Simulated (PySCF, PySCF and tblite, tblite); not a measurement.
# C5H9FO: conformers and averaged spectra, part 3 of 4

PySCF and tblite. Atoms count from 0. The steps go on from the part before.

### 18 Shieldings, conformer 5: PBE0/pcSseg-1

What the job is given:

```
{"job": {"xc": "PBE0", "basis": "pcSseg-1", "kind": "nmr", "pop": false}, "charge": 0, "multiplicity": 1}
F      1.021353     1.685178     0.870166
C      1.095813     0.979999    -0.323403
C      1.234749    -0.490302     0.008471
C      0.018897    -0.991950     0.801070
C     -1.220908    -0.145042     0.488521
C     -1.138508     0.419276    -0.916738
O     -0.004666     1.255068    -1.094703
H      1.971156     1.378527    -0.861559
H      1.327050    -1.027458    -0.948606
H      2.173299    -0.653643     0.556920
H     -0.163435    -2.048651     0.550942
H      0.226980    -0.958250     1.879808
H     -2.145959    -0.730792     0.600058
H     -1.281287     0.700812     1.189564
H     -1.105996    -0.402124    -1.658612
H     -2.016135     1.038300    -1.153307
```

What it wrote:

```text
coarse grid: 13184 points
cycle   1  E = -370.4125018593  dE =  9.117e-01  |g| = 7.101e-01  |ddm| = 3.426e+00
cycle   2  E = -370.3491634174  dE =  6.334e-02  |g| = 9.643e-01  |ddm| = 1.047e+00
cycle   3  E = -370.5024212554  dE = -1.533e-01  |g| = 6.737e-02  |ddm| = 6.185e-01
cycle   4  E = -370.5031100714  dE = -6.888e-04  |g| = 3.269e-02  |ddm| = 6.396e-02
cycle   5  E = -370.5033415862  dE = -2.315e-04  |g| = 7.399e-03  |ddm| = 2.841e-02
cycle   6  E = -370.5033505175  dE = -8.931e-06  |g| = 2.797e-03  |ddm| = 6.641e-03
final grid: 127200 points
cycle   7  E = -370.5646089879  dE = -3.790e-05  |g| = 1.285e-02  |ddm| = 3.166e-02
cycle   8  E = -370.5645743982  dE =  3.459e-05  |g| = 1.903e-02  |ddm| = 1.882e-02
cycle   9  E = -370.5646396572  dE = -6.526e-05  |g| = 1.101e-03  |ddm| = 1.150e-02
cycle  10  E = -370.5646399036  dE = -2.464e-07  |g| = 3.371e-04  |ddm| = 1.098e-03
cycle  11  E = -370.5646399249  dE = -2.128e-08  |g| = 8.039e-05  |ddm| = 3.029e-04
cycle  12  E = -370.5646399257  dE = -8.147e-10  |g| = 3.367e-05  |ddm| = 6.601e-05
cycle  13  E = -370.5646399259  dE = -1.769e-10  |g| = 4.274e-06  |ddm| = 2.634e-05
converged SCF energy = -370.5646399259

GIAO shielding tensors (ppm)
atom      isotropic    diamagn.    paramagn.     s11        s22        s33       span
  0 F      302.234     477.336    -175.102    195.415    326.926    384.361    188.946
  1 C       76.743     240.491    -163.748     46.818     75.841    107.570     60.752
  2 C      157.737     250.042     -92.305    149.604    155.217    168.391     18.787
  3 C      168.350     245.702     -77.352    162.764    167.282    175.005     12.240
  4 C      161.306     248.709     -87.403    152.613    164.990    166.314     13.700
  5 C      121.337     244.082    -122.745     98.934    105.833    159.244     60.309
  6 O      242.747     395.590    -152.844    170.208    255.643    302.389    132.181
  7 H       25.786      27.793      -2.006     22.394     24.443     30.523      8.130
  8 H       29.870      30.646      -0.776     26.326     27.396     35.888      9.561
  9 H       29.522      29.400       0.123     25.629     27.106     35.832     10.203
 10 H       29.829      29.694       0.135     24.831     28.094     36.561     11.730
 11 H       29.514      29.561      -0.047     25.209     27.002     36.331     11.123
 12 H       30.029      29.410       0.619     25.224     27.684     37.181     11.957
 13 H       29.130      30.127      -0.997     26.012     26.896     34.483      8.471
 14 H       27.719      29.730      -2.011     23.617     26.341     33.199      9.582
 15 H       27.436      28.148      -0.712     22.857     26.344     33.109     10.252
```

It took 18 s on 1 thread of Arm Neoverse V2, shared host; peak memory 0.97 GiB.

Key values: HOMO -8.02 eV, LUMO 1.21 eV; dipole 2.37 D.

### 19 Single-point energy, conformer 5: PBE0/def2-TZVP

Changed since step 18:

```diff
@@ -1,2 +1,2 @@
-{"job": {"xc": "PBE0", "basis": "pcSseg-1", "kind": "nmr", "pop": false}, "charge": 0, "multiplicity": 1}
+{"job": {"xc": "PBE0", "basis": "def2-TZVP", "kind": "sp"}, "charge": 0, "multiplicity": 1}
 F      1.021353     1.685178     0.870166
```

What it wrote:

```text
coarse grid: 13184 points
cycle   1  E = -370.6586981297  dE =  9.035e-01  |g| = 7.336e-01  |ddm| = 2.892e+00
cycle   2  E = -370.5789511714  dE =  7.975e-02  |g| = 1.032e+00  |ddm| = 1.482e+00
cycle   3  E = -370.7533826322  dE = -1.744e-01  |g| = 7.467e-02  |ddm| = 9.545e-01
cycle   4  E = -370.7541837518  dE = -8.011e-04  |g| = 3.748e-02  |ddm| = 7.235e-02
cycle   5  E = -370.7544819956  dE = -2.982e-04  |g| = 9.348e-03  |ddm| = 3.236e-02
cycle   6  E = -370.7544970738  dE = -1.508e-05  |g| = 3.034e-03  |ddm| = 1.030e-02
cycle   7  E = -370.7544985080  dE = -1.434e-06  |g| = 5.640e-04  |ddm| = 2.461e-03
final grid: 127200 points
cycle   8  E = -370.7482469579  dE = -9.154e-05  |g| = 1.098e-02  |ddm| = 9.259e-02
cycle   9  E = -370.7482241760  dE =  2.278e-05  |g| = 1.562e-02  |ddm| = 1.793e-02
cycle  10  E = -370.7482703489  dE = -4.617e-05  |g| = 1.102e-03  |ddm| = 1.021e-02
cycle  11  E = -370.7482705417  dE = -1.929e-07  |g| = 4.773e-04  |ddm| = 1.348e-03
cycle  12  E = -370.7482705866  dE = -4.491e-08  |g| = 1.052e-04  |ddm| = 5.147e-04
cycle  13  E = -370.7482705881  dE = -1.483e-09  |g| = 4.534e-05  |ddm| = 1.161e-04
cycle  14  E = -370.7482705884  dE = -3.120e-10  |g| = 5.346e-06  |ddm| = 4.384e-05
converged SCF energy = -370.7482705884
```

Wall time 23 s (1 thread of Arm Neoverse V2, shared host); peak memory 1 GiB.

Key values: HOMO -8.02 eV, LUMO 1.02 eV; dipole 2.31 D.

### 20 Couplings, conformer 1: B3LYP/pcJ-1+pcSseg-1

What the job is given:

```
{"job": {"xc": "B3LYP", "basis": {"default": "pcSseg-1", "H": "pcJ-1", "F": "pcJ-1"}, "nuclei": ["H", "F", "P", "Si", "B"], "kind": "j"}, "charge": 0, "multiplicity": 1}
F      1.194479     1.767211     0.595133
C      1.094415     0.932769    -0.505201
C      1.272911    -0.497841    -0.030360
C      0.085108    -0.933864     0.819025
C     -1.211662    -0.652736     0.067272
C     -1.250458     0.797529    -0.380392
O     -0.104411     1.146315    -1.141409
H      1.878961     1.237298    -1.216510
H      1.358154    -1.135440    -0.925816
H      2.221716    -0.575640     0.521487
H      0.168325    -1.999467     1.082688
H      0.092904    -0.368770     1.766164
H     -1.277606    -1.305420    -0.820462
H     -2.092249    -0.868185     0.693516
H     -2.112330     0.998149    -1.031915
H     -1.325856     1.467038     0.495371
```

What it wrote:

```text
coarse grid: 13184 points
cycle   1  E = -370.8262325826  dE =  8.474e-01  |g| = 7.837e-01  |ddm| = 3.062e+00
cycle   2  E = -370.7199559620  dE =  1.063e-01  |g| = 1.134e+00  |ddm| = 1.347e+00
cycle   3  E = -370.9343556406  dE = -2.144e-01  |g| = 8.722e-02  |ddm| = 8.508e-01
cycle   4  E = -370.9354643169  dE = -1.109e-03  |g| = 4.507e-02  |ddm| = 8.674e-02
cycle   5  E = -370.9358730054  dE = -4.087e-04  |g| = 1.025e-02  |ddm| = 3.908e-02
cycle   6  E = -370.9358879126  dE = -1.491e-05  |g| = 4.216e-03  |ddm| = 9.180e-03
cycle   7  E = -370.9358909027  dE = -2.990e-06  |g| = 4.371e-04  |ddm| = 2.918e-03
final grid: 127200 points
cycle   8  E = -371.0070112660  dE = -8.032e-05  |g| = 7.947e-03  |ddm| = 2.615e-02
cycle   9  E = -371.0069978535  dE =  1.341e-05  |g| = 1.171e-02  |ddm| = 1.318e-02
cycle  10  E = -371.0070239253  dE = -2.607e-05  |g| = 6.660e-04  |ddm| = 7.871e-03
cycle  11  E = -371.0070239845  dE = -5.916e-08  |g| = 3.363e-04  |ddm| = 7.597e-04
cycle  12  E = -371.0070240069  dE = -2.243e-08  |g| = 6.243e-05  |ddm| = 3.041e-04
cycle  13  E = -371.0070240075  dE = -6.517e-10  |g| = 2.348e-05  |ddm| = 5.868e-05
converged SCF energy = -371.0070240075

Indirect spin-spin couplings (Hz)
  i      j    bonds     total        FC       PSO       DSO        SD
  0 F    7 H    2     58.482    60.067     2.738    -0.735    -3.588
  0 F    8 H    3     36.212    37.955     0.284    -1.928    -0.099
  0 F    9 H    3      3.785     2.500     1.569     0.226    -0.510
  0 F   10 H    4     -0.727    -0.321     0.989    -1.247    -0.147
  0 F   11 H    4      0.426     0.776    -1.396     1.191    -0.145
  0 F   12 H    5      1.411     1.291     1.611    -1.360    -0.132
  0 F   14 H    4      0.167     0.464     1.317    -1.446    -0.169
  0 F   15 H    4      0.945     0.542    -0.622     1.334    -0.308
  7 H    8 H    3      2.703     2.671    -0.212     0.243         -
  7 H    9 H    3      2.027     2.072     0.147    -0.192         -
  7 H   10 H    4      0.679     0.910     1.513    -1.743         -
  7 H   11 H    4     -0.834    -0.540     1.498    -1.793         -
  7 H   13 H    5      1.020     1.331     1.597    -1.908         -
  7 H   14 H    4     -0.817    -0.521     1.695    -1.991         -
  7 H   15 H    4     -1.101    -0.737     1.662    -2.026         -
  8 H    9 H    2    -14.953   -14.986     1.813    -1.781         -
  8 H   10 H    3      5.148     5.188     0.061    -0.101         -
  8 H   11 H    3     14.923    15.294     2.183    -2.553         -
  8 H   13 H    4     -0.657    -0.430     1.286    -1.512         -
  8 H   15 H    5     -0.275     0.032     1.374    -1.680         -
  9 H   10 H    3      2.843     2.940     0.299    -0.396         -
  9 H   11 H    3      4.529     4.544    -0.102     0.088         -
  9 H   12 H    4     -0.620    -0.399     1.283    -1.504         -
  9 H   13 H    4      1.429     1.657     1.486    -1.714         -
  9 H   14 H    5      0.471     0.780     1.600    -1.909         -
  9 H   15 H    5     -0.253    -0.017     1.028    -1.263         -
 10 H   11 H    2    -14.735   -14.732     1.807    -1.810         -
 10 H   12 H    3      4.327     4.373     0.080    -0.127         -
 10 H   13 H    3      3.237     3.353     0.342    -0.457         -
 10 H   14 H    4      1.611     1.844     1.504    -1.736         -
 10 H   15 H    4     -0.729    -0.508     1.260    -1.481         -
 11 H   12 H    3     14.637    15.009     2.192    -2.564         -
 11 H   13 H    3      4.326     4.352     0.017    -0.043         -
 11 H   14 H    4     -0.623    -0.362     1.289    -1.550         -
 12 H   13 H    2    -14.773   -14.772     1.896    -1.897         -
 12 H   14 H    3      5.601     5.627    -0.029     0.003         -
 12 H   15 H    3     14.157    14.562     2.166    -2.572         -
 13 H   14 H    3      1.623     1.711     0.330    -0.417         -
 13 H   15 H    3      2.939     2.924    -0.031     0.046         -
 14 H   15 H    2    -12.972   -12.888     1.656    -1.740         -
```

Run time: 42 s. Hardware: 1 thread of Arm Neoverse V2, shared host; peak memory 0.96 GiB.

In short: HOMO -7.55 eV, LUMO 1.01 eV; dipole 1.98 D.

### 21 Couplings, conformer 2: B3LYP/pcJ-1+pcSseg-1

What the job is given:

```
{"job": {"xc": "B3LYP", "basis": {"default": "pcSseg-1", "H": "pcJ-1", "F": "pcJ-1"}, "nuclei": ["H", "F", "P", "Si", "B"], "kind": "j"}, "charge": 0, "multiplicity": 1}
F     -1.554893     1.962746    -0.618013
C     -1.118301     1.026120     0.295433
C     -1.174316    -0.349126    -0.359425
C     -0.114487    -1.252657     0.255243
C      1.280077    -0.657874     0.019578
C      1.185230     0.867968    -0.074901
O      0.139421     1.353599     0.744662
H     -1.783714     1.102572     1.171945
H     -2.187164    -0.765966    -0.262097
H     -0.990806    -0.216137    -1.438808
H     -0.304391    -1.339102     1.337863
H     -0.183110    -2.271741    -0.153087
H      1.960184    -0.954528     0.832618
H      1.714827    -1.046009    -0.916502
H      2.104681     1.358404     0.271950
H      1.019164     1.190672    -1.117870
```

What it wrote:

```text
coarse grid: 13184 points
cycle   1  E = -370.8200444341  dE =  8.427e-01  |g| = 7.815e-01  |ddm| = 3.061e+00
cycle   2  E = -370.7116608871  dE =  1.084e-01  |g| = 1.138e+00  |ddm| = 1.346e+00
cycle   3  E = -370.9270383511  dE = -2.154e-01  |g| = 9.219e-02  |ddm| = 8.498e-01
cycle   4  E = -370.9282759452  dE = -1.238e-03  |g| = 4.910e-02  |ddm| = 9.458e-02
cycle   5  E = -370.9287377489  dE = -4.618e-04  |g| = 9.941e-03  |ddm| = 3.993e-02
cycle   6  E = -370.9287503964  dE = -1.265e-05  |g| = 4.436e-03  |ddm| = 8.935e-03
cycle   7  E = -370.9287539540  dE = -3.558e-06  |g| = 4.907e-04  |ddm| = 3.242e-03
final grid: 127200 points
cycle   8  E = -371.0000189938  dE = -8.757e-05  |g| = 8.227e-03  |ddm| = 2.909e-02
cycle   9  E = -371.0000043798  dE =  1.461e-05  |g| = 1.218e-02  |ddm| = 1.367e-02
cycle  10  E = -371.0000327131  dE = -2.833e-05  |g| = 7.369e-04  |ddm| = 8.203e-03
cycle  11  E = -371.0000327906  dE = -7.749e-08  |g| = 3.350e-04  |ddm| = 8.475e-04
cycle  12  E = -371.0000328119  dE = -2.128e-08  |g| = 6.165e-05  |ddm| = 2.959e-04
cycle  13  E = -371.0000328126  dE = -7.348e-10  |g| = 1.539e-05  |ddm| = 6.181e-05
converged SCF energy = -371.0000328126

Indirect spin-spin couplings (Hz)
  i      j    bonds     total        FC       PSO       DSO        SD
  0 F    7 H    2     67.751    69.883     2.301    -0.763    -3.671
  0 F    8 H    3     -0.037    -0.539     1.361    -0.564    -0.295
  0 F    9 H    3     24.959    25.770    -0.705     0.769    -0.875
  0 F   10 H    4     -1.707    -1.127     0.662    -1.305     0.062
  0 F   11 H    4      3.723     3.550     1.360    -1.327     0.141
  0 F   12 H    5     -0.445    -0.189     1.195    -1.408    -0.043
  0 F   13 H    5      1.497     1.695     0.798    -0.872    -0.123
  0 F   14 H    4      0.823     0.783     1.406    -1.237    -0.129
  0 F   15 H    4      3.892     3.161     0.186     0.909    -0.363
  7 H    8 H    3      7.651     7.561    -0.476     0.565         -
  7 H    9 H    3      7.929     8.314     2.048    -2.433         -
  7 H   11 H    4     -0.733    -0.534     1.205    -1.404         -
  7 H   13 H    5     -0.174     0.109     1.476    -1.759         -
  7 H   14 H    4     -0.265     0.040     1.738    -2.043         -
  7 H   15 H    4     -1.218    -0.828     1.800    -2.190         -
  8 H    9 H    2    -15.709   -15.765     1.632    -1.575         -
  8 H   10 H    3      3.460     3.527     0.212    -0.279         -
  8 H   11 H    3      3.854     3.924     0.134    -0.203         -
  8 H   12 H    4      1.059     1.293     1.482    -1.716         -
  8 H   13 H    4     -0.706    -0.488     1.220    -1.438         -
  8 H   14 H    5     -0.571    -0.264     1.662    -1.969         -
  9 H   10 H    3     17.441    17.804     2.196    -2.559         -
  9 H   11 H    3      3.891     3.977     0.218    -0.304         -
  9 H   12 H    4     -0.603    -0.356     1.421    -1.668         -
  9 H   15 H    5      0.347     0.030    -1.930     2.247         -
 10 H   11 H    2    -15.210   -15.207     1.850    -1.852         -
 10 H   12 H    3     10.637    10.571    -0.463     0.530         -
 10 H   13 H    3     11.675    12.033     2.035    -2.393         -
 10 H   14 H    4     -0.654    -0.416     0.983    -1.221         -
 10 H   15 H    4     -0.453    -0.156     1.480    -1.776         -
 11 H   12 H    3      0.457     0.659     0.865    -1.067         -
 11 H   13 H    3     10.626    10.597    -0.277     0.306         -
 11 H   15 H    4     -0.632    -0.425     0.952    -1.159         -
 12 H   13 H    2    -14.448   -14.438     1.954    -1.964         -
 12 H   14 H    3     10.804    10.766    -0.325     0.363         -
 12 H   15 H    3     12.424    12.805     1.962    -2.343         -
 13 H   14 H    3      0.571     0.758     0.885    -1.071         -
 13 H   15 H    3      8.080     7.974    -0.538     0.644         -
 14 H   15 H    2    -13.792   -13.719     1.606    -1.679         -
```

Run time: 42 s. Hardware: 1 thread of Arm Neoverse V2, shared host; peak memory 0.96 GiB.

This run: HOMO -7.85 eV, LUMO 0.91 eV; dipole 2.47 D.

### 22 Couplings, conformer 3: B3LYP/pcJ-1+pcSseg-1

What the job is given:

```
{"job": {"xc": "B3LYP", "basis": {"default": "pcSseg-1", "H": "pcJ-1", "F": "pcJ-1"}, "nuclei": ["H", "F", "P", "Si", "B"], "kind": "j"}, "charge": 0, "multiplicity": 1}
F     -2.436603     0.757791    -1.093090
C     -1.340208     0.608404    -0.310576
C     -1.050405    -0.860486    -0.084555
C      0.258000    -1.018674     0.683972
C      1.367673    -0.229876    -0.002918
C      0.912418     1.199954    -0.249453
O     -0.296062     1.238092    -0.971099
H     -1.539234     1.124431     0.655587
H     -1.895528    -1.326797     0.444859
H     -0.977006    -1.328710    -1.080258
H      0.125141    -0.640115     1.713955
H      0.525378    -2.082450     0.777674
H      2.289921    -0.230093     0.600104
H      1.611343    -0.695359    -0.972652
H      0.791423     1.728788     0.719831
H      1.646147     1.764043    -0.842793
```

What it wrote:

```text
coarse grid: 13184 points
cycle   1  E = -370.8202192703  dE =  8.807e-01  |g| = 7.872e-01  |ddm| = 3.057e+00
cycle   2  E = -370.6957584702  dE =  1.245e-01  |g| = 1.176e+00  |ddm| = 1.556e+00
cycle   3  E = -370.9296491494  dE = -2.339e-01  |g| = 1.042e-01  |ddm| = 1.045e+00
cycle   4  E = -370.9312835446  dE = -1.634e-03  |g| = 5.275e-02  |ddm| = 1.127e-01
cycle   5  E = -370.9318340595  dE = -5.505e-04  |g| = 9.227e-03  |ddm| = 4.464e-02
cycle   6  E = -370.9318454586  dE = -1.140e-05  |g| = 3.849e-03  |ddm| = 7.969e-03
cycle   7  E = -370.9318480339  dE = -2.575e-06  |g| = 5.668e-04  |ddm| = 3.004e-03
final grid: 127200 points
cycle   8  E = -371.0019344072  dE = -8.035e-05  |g| = 7.625e-03  |ddm| = 2.988e-02
cycle   9  E = -371.0019212293  dE =  1.318e-05  |g| = 1.145e-02  |ddm| = 1.282e-02
cycle  10  E = -371.0019457456  dE = -2.452e-05  |g| = 6.893e-04  |ddm| = 7.838e-03
cycle  11  E = -371.0019458170  dE = -7.138e-08  |g| = 3.333e-04  |ddm| = 9.615e-04
cycle  12  E = -371.0019458393  dE = -2.224e-08  |g| = 6.971e-05  |ddm| = 3.289e-04
cycle  13  E = -371.0019458400  dE = -7.734e-10  |g| = 2.888e-05  |ddm| = 7.118e-05
converged SCF energy = -371.0019458400

Indirect spin-spin couplings (Hz)
  i      j    bonds     total        FC       PSO       DSO        SD
  0 F    7 H    2     58.598    59.118     3.736    -0.788    -3.469
  0 F    8 H    3      1.099     0.244     1.311    -0.105    -0.350
  0 F    9 H    3     11.743    12.063    -0.053     0.220    -0.488
  0 F   10 H    4     -1.700    -1.474     0.767    -1.126     0.132
  0 F   11 H    4      5.050     5.113     1.121    -1.325     0.140
  0 F   12 H    5      4.213     4.639     1.041    -1.456    -0.011
  0 F   14 H    4     -1.444    -1.507     1.216    -1.272     0.120
  7 H    8 H    3      2.572     2.558    -0.109     0.123         -
  7 H    9 H    3      9.500     9.912     2.215    -2.627         -
  7 H   11 H    4     -0.847    -0.644     1.233    -1.435         -
  7 H   12 H    5     -0.177     0.002     0.820    -0.999         -
  7 H   13 H    5     -0.278     0.001     1.327    -1.606         -
  7 H   14 H    4      0.205    -0.086    -1.732     2.024         -
  7 H   15 H    4     -0.789    -0.497     1.364    -1.656         -
  8 H    9 H    2    -13.981   -14.018     1.739    -1.702         -
  8 H   10 H    3      4.297     4.315    -0.000    -0.018         -
  8 H   11 H    3      3.273     3.373     0.304    -0.404         -
  8 H   12 H    4      1.160     1.382     1.469    -1.691         -
  8 H   13 H    4     -0.675    -0.453     1.280    -1.502         -
  8 H   14 H    5     -0.228    -0.026     0.901    -1.103         -
  8 H   15 H    5      0.296     0.601     1.577    -1.882         -
  9 H   10 H    3     15.096    15.460     2.182    -2.546         -
  9 H   11 H    3      4.883     4.930     0.060    -0.107         -
  9 H   12 H    4     -0.563    -0.341     1.282    -1.504         -
  9 H   14 H    5     -0.343    -0.051     1.355    -1.647         -
 10 H   11 H    2    -15.263   -15.254     1.846    -1.855         -
 10 H   12 H    3      4.613     4.645     0.029    -0.061         -
 10 H   13 H    3     14.260    14.640     2.227    -2.606         -
 10 H   15 H    4     -0.587    -0.322     1.297    -1.562         -
 11 H   12 H    3      2.756     2.880     0.388    -0.512         -
 11 H   13 H    3      4.595     4.643     0.068    -0.116         -
 11 H   14 H    4     -0.710    -0.480     1.291    -1.521         -
 11 H   15 H    4      2.198     2.428     1.512    -1.742         -
 12 H   13 H    2    -14.813   -14.806     1.928    -1.934         -
 12 H   14 H    3      2.589     2.591     0.029    -0.031         -
 12 H   15 H    3      1.509     1.597     0.342    -0.429         -
 13 H   14 H    3     13.280    13.696     2.202    -2.617         -
 13 H   15 H    3      5.388     5.423    -0.003    -0.031         -
 14 H   15 H    2    -13.414   -13.311     1.674    -1.778         -
```

Run time: 42 s. Hardware: 1 thread of Arm Neoverse V2, shared host; peak memory 0.96 GiB.

Key values: HOMO -7.30 eV, LUMO 0.97 eV; dipole 3.08 D.

(Part 3 of 4 ends here.)
